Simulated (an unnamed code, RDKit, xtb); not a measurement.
# CH4FO2Si: a search for the lowest isomer, part 2 of 3

Task: start from the formula CH4FO2Si (odd number of electrons), draw up candidate structures, narrow them down in stages, and characterise the one that lies lowest at 298.15 K.

xtb, the unnamed code and PySCF; isolated molecules. Earlier steps stand in the parts before.

### 6 Relaxing the best candidates

4 candidates are relaxed at B3LYP-D3(BJ)/def2-SVP (chosen among the lowest in one piece). The first, c864a:

Input file input.yaml:

```yaml
crystal:
  periodic: [false, false, false]
  atoms:
    - {symbol: C, position_ang: [0.509758, 0.430370, 1.701505]}
    - {symbol: F, position_ang: [3.032667, 0.868761, 0.449921]}
    - {symbol: O, position_ang: [0.952044, 0.307930, -1.051751]}
    - {symbol: O, position_ang: [2.192640, -1.560263, 0.342722]}
    - {symbol: Si, position_ang: [1.676164, -0.022623, 0.346316]}
    - {symbol: H, position_ang: [-0.254284, 1.170925, 1.564604]}
    - {symbol: H, position_ang: [0.545832, -0.022675, 2.674739]}
    - {symbol: H, position_ang: [1.354579, 0.069666, -1.882993]}
    - {symbol: H, position_ang: [2.832946, -1.859745, 0.980556]}
basis:
  gaussian:
    orbitals: def2-SVP
hamiltonian:
  xc: {name: B3LYP}
  dispersion: d3bj
relax:
  f_tol: 0.003
magnetization:
  spin_polarized: true
  initial_magnetization: 1
```

Command:

```console
dft run input.yaml --threads 2 --pin off --max-ram 4350MiB --events-out events.jsonl --progress --plain --runs-dir runs
```

The log of the run:

```text
Warning: RAYON_NUM_THREADS=2 ignored (pool sized by the plan → 2); use --threads N
The last accepted step is kept in runs//last_step.txt (removed where the run ends without a failure and the disk answers)
Functional definition: B3LYP
  name "B3LYP"
  parameter a0 = 0.2
  parameter ax = 0.72
  parameter ac = 0.81
  exchange = (1 - a0 - ax)*slater_x + ax*b88_x + a0*exact_x
  correlation = (1 - ac)*vwn_rpa_c + ac*lyp_c
963 factors; integrals over basis functions are off by at most 4.2e-4 eV
mean field evaluation 1: about -15774.9783 eV, gradient 5.4e1 eV
mean field evaluation 2: about -15765.3548 eV, gradient 7.5e1 eV
mean field evaluation 4: about -15785.2749 eV, gradient 1.9e0 eV
mean field evaluation 8: about -15785.2907 eV, gradient 4.5e-2 eV
mean field evaluation 16: about -15785.2907 eV, gradient 1.8e-5 eV
mean field -15785.29073451 eV, -580.0987348387 hartree, gradient 1.8e-5 eV, S^2 0.753023; 0 other end points of the search recorded, 0 dependent functions left out
the calculation of the forces begins
reference -15785.29094817 eV, -580.0987426907 hartree; 25, 24 occupied and 69, 70 virtual orbitals, 963 factors
relax step   1: F+E_penalty+E_count = -15785.57586502 eV  Δ(F+E_penalty+E_count) = +0.000e0 eV  max|allowed force component| = 9.531e-1 eV/Å  Δτ_max = 0.0000 Å  (28 SCF iters, accepted)
these checks for a lower state are left out or cut short: starts, cluster_reference, orbital_swaps, neighbouring_geometries, increment
963 factors; integrals over basis functions are off by at most 4.2e-4 eV
mean field -15785.34385437 eV, -580.1006869577 hartree, gradient 5.6e-5 eV, S^2 0.753103; 0 other end points of the search recorded, 0 dependent functions left out
the calculation of the forces begins
reference -15785.34406848 eV, -580.1006948260 hartree; 25, 24 occupied and 69, 70 virtual orbitals, 963 factors
relax step   2: F+E_penalty+E_count = -15785.62828793 eV  Δ(F+E_penalty+E_count) = -5.242e-2 eV  max|allowed force component| = 5.889e-1 eV/Å  Δτ_max = 0.0212 Å  (28 SCF iters, accepted)
these checks for a lower state are left out or cut short: starts, cluster_reference, orbital_swaps, neighbouring_geometries, increment
963 factors; integrals over basis functions are off by at most 4.2e-4 eV
mean field -15785.36022168 eV, -580.1012884454 hartree, gradient 5.4e-5 eV, S^2 0.753129; 0 other end points of the search recorded, 0 dependent functions left out
the calculation of the forces begins
reference -15785.36043611 eV, -580.1012963254 hartree; 25, 24 occupied and 69, 70 virtual orbitals, 963 factors
relax step   3: F+E_penalty+E_count = -15785.64401007 eV  Δ(F+E_penalty+E_count) = -1.572e-2 eV  max|allowed force component| = 1.113e-1 eV/Å  Δτ_max = 0.0183 Å  (28 SCF iters, accepted)
[... from here on, the SCF cycles and remarks between the steps are left out ...]
relax step   4: F+E_penalty+E_count = -15785.64616720 eV  Δ(F+E_penalty+E_count) = -2.157e-3 eV  max|allowed force component| = 6.501e-2 eV/Å  Δτ_max = 0.0119 Å  (29 SCF iters, accepted)
relax step   5: F+E_penalty+E_count = -15785.64974610 eV  Δ(F+E_penalty+E_count) = -3.579e-3 eV  max|allowed force component| = 1.133e-1 eV/Å  Δτ_max = 0.0418 Å  (27 SCF iters, accepted)
relax step   6: F+E_penalty+E_count = -15785.65340870 eV  Δ(F+E_penalty+E_count) = -3.663e-3 eV  max|allowed force component| = 1.211e-1 eV/Å  Δτ_max = 0.1251 Å  (30 SCF iters, accepted)
relax step   7: F+E_penalty+E_count = -15785.65545773 eV  Δ(F+E_penalty+E_count) = -2.049e-3 eV  max|allowed force component| = 6.109e-2 eV/Å  Δτ_max = 0.0262 Å  (28 SCF iters, accepted)
relax step   8: F+E_penalty+E_count = -15785.60075287 eV  Δ(F+E_penalty+E_count) = +5.470e-2 eV  max|allowed force component| = 1.662e0 eV/Å  Δτ_max = 0.1966 Å  (31 SCF iters, rejected (line search))
relax step   9: F+E_penalty+E_count = -15785.65690049 eV  Δ(F+E_penalty+E_count) = -1.443e-3 eV  max|allowed force component| = 7.191e-2 eV/Å  Δτ_max = 0.0601 Å  (28 SCF iters, accepted)
relax step  10: F+E_penalty+E_count = -15785.65779287 eV  Δ(F+E_penalty+E_count) = -8.924e-4 eV  max|allowed force component| = 2.174e-2 eV/Å  Δτ_max = 0.0521 Å  (27 SCF iters, accepted)
relax step  11: F+E_penalty+E_count = -15785.65725832 eV  Δ(F+E_penalty+E_count) = +5.346e-4 eV  max|allowed force component| = 1.839e-1 eV/Å  Δτ_max = 0.0990 Å  (30 SCF iters, rejected (line search))
relax step  12: F+E_penalty+E_count = -15785.65828660 eV  Δ(F+E_penalty+E_count) = -4.937e-4 eV  max|allowed force component| = 4.835e-2 eV/Å  Δτ_max = 0.0495 Å  (28 SCF iters, accepted)
relax step  13: F+E_penalty+E_count = -15785.65834020 eV  Δ(F+E_penalty+E_count) = -5.361e-5 eV  max|allowed force component| = 1.289e-1 eV/Å  Δτ_max = 0.0731 Å  (26 SCF iters, accepted)
relax step  14: F+E_penalty+E_count = -15785.65896600 eV  Δ(F+E_penalty+E_count) = -6.258e-4 eV  max|allowed force component| = 5.073e-2 eV/Å  Δτ_max = 0.0099 Å  (27 SCF iters, accepted)
relax step  15: F+E_penalty+E_count = -15785.66017166 eV  Δ(F+E_penalty+E_count) = -1.206e-3 eV  max|allowed force component| = 2.426e-2 eV/Å  Δτ_max = 0.0697 Å  (30 SCF iters, accepted)
relax step  16: F+E_penalty+E_count = -15785.66045316 eV  Δ(F+E_penalty+E_count) = -2.815e-4 eV  max|allowed force component| = 6.427e-2 eV/Å  Δτ_max = 0.0421 Å  (27 SCF iters, accepted)
relax step  17: F+E_penalty+E_count = -15785.62255707 eV  Δ(F+E_penalty+E_count) = +3.790e-2 eV  max|allowed force component| = 1.020e0 eV/Å  Δτ_max = 0.1951 Å  (31 SCF iters, rejected (line search))
relax step  18: F+E_penalty+E_count = -15785.66051019 eV  Δ(F+E_penalty+E_count) = -5.704e-5 eV  max|allowed force component| = 1.655e-1 eV/Å  Δτ_max = 0.0976 Å  (30 SCF iters, accepted)
relax step  19: F+E_penalty+E_count = -15785.66192316 eV  Δ(F+E_penalty+E_count) = -1.413e-3 eV  max|allowed force component| = 3.354e-2 eV/Å  Δτ_max = 0.0292 Å  (28 SCF iters, accepted)
relax step  20: F+E_penalty+E_count = -15785.66192849 eV  Δ(F+E_penalty+E_count) = -5.331e-6 eV  max|allowed force component| = 3.347e-2 eV/Å  Δτ_max = 0.0015 Å  (22 SCF iters, accepted)
relax step  21: F+E_penalty+E_count = -15785.66138472 eV  Δ(F+E_penalty+E_count) = +5.438e-4 eV  max|allowed force component| = 2.217e-1 eV/Å  Δτ_max = 0.1049 Å  (30 SCF iters, rejected (line search))
relax step  22: F+E_penalty+E_count = -15785.66058020 eV  Δ(F+E_penalty+E_count) = +1.348e-3 eV  max|allowed force component| = 1.553e-1 eV/Å  Δτ_max = 0.0524 Å  (27 SCF iters, rejected (line search))
relax step  23: F+E_penalty+E_count = -15785.66254439 eV  Δ(F+E_penalty+E_count) = -6.159e-4 eV  max|allowed force component| = 8.503e-3 eV/Å  Δτ_max = 0.0259 Å  (27 SCF iters, accepted)
relax step  24: F+E_penalty+E_count = -15785.66333242 eV  Δ(F+E_penalty+E_count) = -7.880e-4 eV  max|allowed force component| = 1.452e-1 eV/Å  Δτ_max = 0.0977 Å  (31 SCF iters, accepted)
relax step  25: F+E_penalty+E_count = -15785.66388156 eV  Δ(F+E_penalty+E_count) = -5.491e-4 eV  max|allowed force component| = 7.020e-2 eV/Å  Δτ_max = 0.0240 Å  (28 SCF iters, accepted)
relax step  26: F+E_penalty+E_count = -15785.66459503 eV  Δ(F+E_penalty+E_count) = -7.135e-4 eV  max|allowed force component| = 6.655e-2 eV/Å  Δτ_max = 0.0385 Å  (27 SCF iters, accepted)
relax step  27: F+E_penalty+E_count = -15785.66503740 eV  Δ(F+E_penalty+E_count) = -4.424e-4 eV  max|allowed force component| = 1.106e-1 eV/Å  Δτ_max = 0.0698 Å  (27 SCF iters, accepted)
relax step  28: F+E_penalty+E_count = -15785.66540705 eV  Δ(F+E_penalty+E_count) = -3.697e-4 eV  max|allowed force component| = 5.934e-2 eV/Å  Δτ_max = 0.0115 Å  (25 SCF iters, accepted)
relax step  29: F+E_penalty+E_count = -15785.66514245 eV  Δ(F+E_penalty+E_count) = +2.646e-4 eV  max|allowed force component| = 7.470e-2 eV/Å  Δτ_max = 0.0237 Å  (28 SCF iters, rejected (line search))
relax step  30: F+E_penalty+E_count = -15785.66568285 eV  Δ(F+E_penalty+E_count) = -2.758e-4 eV  max|allowed force component| = 9.599e-3 eV/Å  Δτ_max = 0.0113 Å  (26 SCF iters, accepted)
relax step  31: F+E_penalty+E_count = -15785.66607639 eV  Δ(F+E_penalty+E_count) = -3.935e-4 eV  max|allowed force component| = 3.531e-2 eV/Å  Δτ_max = 0.0555 Å  (27 SCF iters, accepted)
relax step  32: F+E_penalty+E_count = -15785.66597904 eV  Δ(F+E_penalty+E_count) = +9.735e-5 eV  max|allowed force component| = 1.131e-1 eV/Å  Δτ_max = 0.0770 Å  (27 SCF iters, rejected (line search))
relax step  33: F+E_penalty+E_count = -15785.66410187 eV  Δ(F+E_penalty+E_count) = +1.975e-3 eV  max|allowed force component| = 2.077e-1 eV/Å  Δτ_max = 0.0385 Å  (27 SCF iters, rejected (line search))
relax step  34: F+E_penalty+E_count = -15785.66627505 eV  Δ(F+E_penalty+E_count) = -1.987e-4 eV  max|allowed force component| = 1.303e-2 eV/Å  Δτ_max = 0.0192 Å  (28 SCF iters, accepted)
relax step  35: F+E_penalty+E_count = -15785.66636579 eV  Δ(F+E_penalty+E_count) = -9.073e-5 eV  max|allowed force component| = 3.869e-2 eV/Å  Δτ_max = 0.0462 Å  (27 SCF iters, accepted)
relax step  36: F+E_penalty+E_count = -15785.66628286 eV  Δ(F+E_penalty+E_count) = +8.293e-5 eV  max|allowed force component| = 4.038e-2 eV/Å  Δτ_max = 0.0241 Å  (28 SCF iters, rejected (line search))
relax step  37: F+E_penalty+E_count = -15785.66648444 eV  Δ(F+E_penalty+E_count) = -1.186e-4 eV  max|allowed force component| = 6.600e-3 eV/Å  Δτ_max = 0.0116 Å  (25 SCF iters, accepted)
relax step  38: F+E_penalty+E_count = -15785.66650009 eV  Δ(F+E_penalty+E_count) = -1.566e-5 eV  max|allowed force component| = 1.142e-3 eV/Å  Δτ_max = 0.0072 Å  (26 SCF iters, accepted)
relax step  39: F+E_penalty+E_count = -15785.66651852 eV  Δ(F+E_penalty+E_count) = -1.843e-5 eV  max|allowed force component| = 8.247e-3 eV/Å  Δτ_max = 0.0197 Å  (26 SCF iters, accepted)
relax step  40: F+E_penalty+E_count = -15785.66652252 eV  Δ(F+E_penalty+E_count) = -3.998e-6 eV  max|allowed force component| = 4.139e-3 eV/Å  Δτ_max = 0.0067 Å  (25 SCF iters, accepted)
these checks for a lower state are left out or cut short: starts, cluster_reference, orbital_swaps, neighbouring_geometries, increment
963 factors; integrals over basis functions are off by at most 6.6e-4 eV
mean field -15785.38247745 eV, -580.1021063298 hartree, gradient 8.6e-5 eV, S^2 0.753111; 0 other end points of the search recorded, 0 dependent functions left out
the calculation of the forces begins
reference -15785.38269413 eV, -580.1021142927 hartree; 25, 24 occupied and 69, 70 virtual orbitals, 963 factors
relax step  41: F+E_penalty+E_count = -15785.66652404 eV  Δ(F+E_penalty+E_count) = -1.529e-6 eV  max|allowed force component| = 7.324e-4 eV/Å  Δτ_max = 0.0032 Å  (21 SCF iters, accepted)
963 factors; integrals over basis functions are off by at most 6.6e-4 eV
mean field -15785.38247745 eV, -580.1021063298 hartree, gradient 8.6e-5 eV, S^2 0.753111; 1 other end points of the search recorded, 0 dependent functions left out
the calculation of the forces begins
reference -15785.38269413 eV, -580.1021142927 hartree; 25, 24 occupied and 69, 70 virtual orbitals, 963 factors
Total energy: -15785.66674073 eV, -580.1125528125 hartree
Atom 0 at     0.530403     0.444260     1.705001 Å, force    -0.000152    -0.000247    -0.000163 eV/Å
Atom 1 at     3.107768     0.754782     0.686379 Å, force    -0.000217     0.000024     0.000125 eV/Å
Atom 2 at     1.071371     0.509872    -1.076316 Å, force    -0.000567     0.000666    -0.000203 eV/Å
Atom 3 at     2.038441    -1.601329     0.197574 Å, force    -0.000550    -0.000272    -0.000480 eV/Å
Atom 4 at     1.695772     0.012177     0.360415 Å, force     0.000732    -0.000082    -0.000131 eV/Å
Atom 5 at    -0.550981     0.304332     1.605526 Å, force     0.000057     0.000140     0.000203 eV/Å
Atom 6 at     0.865415     0.837325     2.670558 Å, force    -0.000032     0.000100     0.000075 eV/Å
Atom 7 at     1.457133     0.122503    -1.871525 Å, force     0.000376    -0.000490     0.000329 eV/Å
Atom 8 at     2.627023    -2.001576     0.848006 Å, force     0.000352     0.000161     0.000245 eV/Å
Dipole moment:     0.005328    -0.275213     0.140088 e Å
```

Run time: 1.9 min. Hardware: 2 threads of Arm Neoverse V2, shared host.

Energy change by step (eV): 0.0000, -0.0524, -0.0681, -0.0703, -0.0739, -0.0775, -0.0796, -0.0249, -0.0810, -0.0819, -0.0814, -0.0824, -0.0825, -0.0831, -0.0843, -0.0846, -0.0467, -0.0846, -0.0861, -0.0861, -0.0855, -0.0847, -0.0867, -0.0875, -0.0880, -0.0887, -0.0892, -0.0895, -0.0893, -0.0898.

After the run. Bond lengths: C1–Si5 1.831 Å, F2–Si5 1.628 Å, O3–Si5 1.644 Å, O4–Si5 1.658 Å, C1–H6 1.095 Å, C1–H7 1.095 Å, O3–H8 0.965 Å, O4–H9 0.964 Å. Some angles: C1–Si5–F2 107.3°, C1–Si5–O3 109.2°, C1–Si5–O4 115.7°, F2–Si5–O3 111.5°, F2–Si5–O4 106.5°, O3–Si5–O4 106.7°, Si5–C1–H6 122.1°, Si5–C1–H7 122.5°, Si5–O3–H8 116.5°, Si5–O4–H9 117.6°.

### 7 Ranking at B3LYP-D3(BJ)/def2-SVP

| label | spin | r2SCAN-D4/def2-SVP (kcal/mol) | B3LYP-D3(BJ)/def2-SVP, relaxed (kcal/mol) | time |
| --- | --- | --- | --- | --- |
| c864a | doublet | 0.0 | 0.0 | 1.9 min |
| c334c | doublet | 18.9 | 15.0 | 68 s |
| c334a | doublet | 17.9 | 15.2 | 2 min |
| c126c | doublet | 18.7 | 15.4 | 38 s |

c864a: Bond lengths: C1–Si5 1.831 Å, F2–Si5 1.628 Å, O3–Si5 1.644 Å, O4–Si5 1.658 Å, C1–H6 1.095 Å, C1–H7 1.095 Å, O3–H8 0.965 Å, O4–H9 0.964 Å. Some angles: C1–Si5–F2 107.3°, C1–Si5–O3 109.2°, C1–Si5–O4 115.7°, F2–Si5–O3 111.5°, F2–Si5–O4 106.5°, O3–Si5–O4 106.7°, Si5–C1–H6 122.1°, Si5–C1–H7 122.5°, Si5–O3–H8 116.5°, Si5–O4–H9 117.6°.

c334c: Bond lengths: C1–O3 1.414 Å, F2–Si5 1.627 Å, O3–Si5 1.649 Å, O4–Si5 1.665 Å, C1–H6 1.101 Å, C1–H7 1.103 Å, C1–H8 1.104 Å, O4–H9 0.965 Å. Some angles: C1–O3–Si5 126.8°, F2–Si5–O3 105.7°, F2–Si5–O4 110.6°, O3–Si5–O4 106.7°, O3–C1–H6 108.2°, O3–C1–H7 111.7°, O3–C1–H8 111.2°, Si5–O4–H9 117.5°, H6–C1–H7 108.7°, H6–C1–H8 108.1°.

c334a: Bond lengths: C1–O3 1.414 Å, F2–Si5 1.629 Å, O3–Si5 1.660 Å, O4–Si5 1.656 Å, C1–H6 1.105 Å, C1–H7 1.104 Å, C1–H8 1.100 Å, O4–H9 0.966 Å. Some angles: C1–O3–Si5 126.9°, F2–Si5–O3 109.1°, F2–Si5–O4 105.7°, O3–Si5–O4 108.2°, O3–C1–H6 111.6°, O3–C1–H7 111.6°, O3–C1–H8 108.3°, Si5–O4–H9 116.5°, H6–C1–H7 108.5°, H6–C1–H8 108.2°.

c126c: Bond lengths: C1–O3 1.361 Å, F2–Si5 1.622 Å, O3–Si5 1.663 Å, O4–Si5 1.637 Å, C1–H6 1.094 Å, C1–H7 1.091 Å, Si5–H8 1.468 Å, O4–H9 0.965 Å. Some angles: C1–O3–Si5 127.3°, F2–Si5–O3 106.1°, F2–Si5–O4 111.8°, O3–Si5–O4 108.5°, O3–C1–H6 118.4°, O3–C1–H7 115.2°, F2–Si5–H8 108.4°, O3–Si5–H8 113.6°, O4–Si5–H8 108.4°, Si5–O4–H9 118.4°.

### 8 Harmonic analysis of the finalists

The lowest few in one piece go on as finalists (c126c drops out). Harmonic vibrations at B3LYP-D3(BJ)/def2-SVP test each finalist and give the zero-point energy and the thermal terms. The first, c864a:

Input file input.yaml:

```yaml
crystal:
  periodic: [false, false, false]
  atoms:
    - {symbol: C, position_ang: [0.530403, 0.444260, 1.705001]}
    - {symbol: F, position_ang: [3.107768, 0.754782, 0.686379]}
    - {symbol: O, position_ang: [1.071371, 0.509872, -1.076316]}
    - {symbol: O, position_ang: [2.038441, -1.601329, 0.197574]}
    - {symbol: Si, position_ang: [1.695772, 0.012177, 0.360415]}
    - {symbol: H, position_ang: [-0.550981, 0.304332, 1.605526]}
    - {symbol: H, position_ang: [0.865415, 0.837325, 2.670558]}
    - {symbol: H, position_ang: [1.457133, 0.122503, -1.871525]}
    - {symbol: H, position_ang: [2.627023, -2.001576, 0.848006]}
basis:
  gaussian:
    orbitals: def2-SVP
magnetization:
  spin_polarized: true
  initial_magnetization: 1
hamiltonian:
  xc: {name: B3LYP}
  dispersion: d3bj
scf:
  lower_state_search: off
phonons: {}
```

Command:

```console
dft run input.yaml --threads 2 --pin off --max-ram 4350MiB --events-out events.jsonl --progress --plain --runs-dir runs
```

The log of the run, shortened:

```text
Warning: RAYON_NUM_THREADS=2 ignored (pool sized by the plan → 2); use --threads N
[... 2 set-up lines as earlier in the session ...]
[...]
966 factors; integrals over basis functions are off by at most 3.6e-4 eV
[...]
mean field -15785.38247778 eV, -580.1021063418 hartree, gradient 7.7e-6 eV, S^2 0.753111; 0 other end points of the search recorded, 0 dependent functions left out
[...]
Atom 7 at     1.457133     0.122503    -1.871525 Å, force     0.000406    -0.000533     0.000326 eV/Å
Atom 8 at     2.627023    -2.001576     0.848006 Å, force     0.000338     0.000163     0.000229 eV/Å
Dipole moment:     0.005328    -0.275213     0.140091 e Å
Vibrations: 77.40 173.15 199.94 246.68 264.64 328.52 353.98 365.62 585.01 714.60 725.27 792.44 802.08 902.78 934.42 991.79 1372.30 3137.89 3241.06 3871.46 3880.68 cm⁻¹, zero-point energy 1.485436 eV
Checks for a lower state left out: stability, starts, cluster_reference, orbital_swaps, neighbouring_geometries, increment
```

Wall time 88 s (2 threads of Arm Neoverse V2, shared host).

### 9 Thermal terms of the finalists

At 298.15 K and 1 atm, ideal gas, rigid rotor and harmonic oscillator:

| label | SMILES | spin | point group | lowest mode (cm⁻¹) | zero-point (kcal/mol) | G − E (kcal/mol) |
| --- | --- | --- | --- | --- | --- | --- |
| c864a | [CH2][Si](O)(O)F | doublet | C1 | 77 | 34.3 | 14.0 |
| c334c | CO[Si](O)F | doublet | C1 | 69 | 37.0 | 16.3 |
| c334a | CO[Si](O)F | doublet | C1 | 57 | 36.7 | 15.7 |

Chiral structures get −RT ln 2 for their mirror image.

### 10 The final energy

Single points at CCSD(T)/def2-SVP + MP2/def2-TZVPP - MP2/def2-SVP on the refined geometries decide the order.

c864a, CCSD(T)/def2-SVP:

Edit input.yaml of step 8 so:

```diff
@@ -1 +1,4 @@
+basis:
+  gaussian:
+    orbitals: def2-SVP
 crystal:
@@ -12,5 +15,2 @@
     - {symbol: H, position_ang: [2.627023, -2.001576, 0.848006]}
-basis:
-  gaussian:
-    orbitals: def2-SVP
 magnetization:
@@ -18,7 +18,6 @@
   initial_magnetization: 1
-hamiltonian:
-  xc: {name: B3LYP}
-  dispersion: d3bj
+correlation:
+  method: ccsd_t
+  frozen_orbitals: {F: 1, H: 0, Si: 5, C: 1, O: 1}
 scf:
-  lower_state_search: off
-phonons: {}
+  omitted_lower_state_checks: [cluster_reference]
```

Command:

```console
dft run input.yaml --threads 2 --pin off --max-ram 4350MiB --events-out events.jsonl --progress --plain --runs-dir runs
```

The log of the run, shortened:

```text
Warning: RAYON_NUM_THREADS=2 ignored (pool sized by the plan → 2); use --threads N
Functional definition: HF
  name "HF"
[...]
906 factors; integrals over basis functions are off by at most 1.2e-3 eV
[...]
mean field -15731.13683040 eV, -578.1086155695 hartree, gradient 2.7e-6 eV, S^2 0.759442; 0 other end points of the search recorded, 0 dependent functions left out
9 core orbitals not correlated: weight in the atoms' cores, before any rotation towards them, 1.000 or more for the frozen orbitals, at most 0.000 for the correlated occupied ones
reference -15731.13683040 eV, -578.1086155695 hartree; 16, 15 occupied and 69, 70 virtual orbitals, 906 factors
second order -20.66238604 eV of doubles, -0.00000000 eV of singles
cycle   1  -20.99158495 eV  change   -3.3e-1 eV  update   9.4e-2
[...]
cycle  10  -21.53933551 eV  change    2.3e-5 eV  update   2.9e-5
perturbative correction -0.41907420 eV, -0.0154006928 hartree
Total energy: -15753.09524011 eV, -578.9155722425 hartree
Checks for a lower state left out: cluster_reference
```

Run time: 19 s. Hardware: 2 threads of Arm Neoverse V2, shared host; peak memory 0.77 GiB.

### 11 c864a at MP2/def2-TZVPP

Input file input.yaml:

```yaml
crystal:
  periodic: [false, false, false]
  atoms:
    - symbol: C
      position_ang: [0.530403, 0.444260, 1.705001]
    - symbol: F
      position_ang: [3.107768, 0.754782, 0.686379]
    - symbol: O
      position_ang: [1.071371, 0.509872, -1.076316]
    - symbol: O
      position_ang: [2.038441, -1.601329, 0.197574]
    - symbol: Si
      position_ang: [1.695772, 0.012177, 0.360415]
    - symbol: H
      position_ang: [-0.550981, 0.304332, 1.605526]
    - symbol: H
      position_ang: [0.865415, 0.837325, 2.670558]
    - symbol: H
      position_ang: [1.457133, 0.122503, -1.871525]
    - symbol: H
      position_ang: [2.627023, -2.001576, 0.848006]
basis:
  gaussian:
    orbitals: def2-TZVPP
magnetization:
  spin_polarized: true
  initial_magnetization: 1
correlation:
  method: mp2
  frozen_orbitals: {F: 1, H: 0, Si: 5, C: 1, O: 1}
```

Command:

```console
dft run input.yaml --threads 2 --pin off --max-ram 4350MiB --events-out events.jsonl --progress --plain --runs-dir runs
```

The log of the run, shortened:

```text
Warning: RAYON_NUM_THREADS=2 ignored (pool sized by the plan → 2); use --threads N
[... 2 set-up lines as earlier in the session ...]
[...]
1357 factors; integrals over basis functions are off by at most 1.1e-3 eV
[...]
mean field -15744.37035014 eV, -578.5949384503 hartree, gradient 3.4e-6 eV, S^2 0.760521; 0 other end points of the search recorded, 0 dependent functions left out
9 core orbitals not correlated: weight in the atoms' cores, before any rotation towards them, 1.000 or more for the frozen orbitals, at most 0.000 for the correlated occupied ones
reference -15744.37035014 eV, -578.5949384503 hartree; 16, 15 occupied and 197, 198 virtual orbitals, 1357 factors
second order -26.79435062 eV of doubles, -0.00000000 eV of singles
Total energy: -15771.16470077 eV, -579.5796126739 hartree
```

It took 4.8 s on 2 threads of Arm Neoverse V2, shared host.

(Part 2 of 3 ends here.)
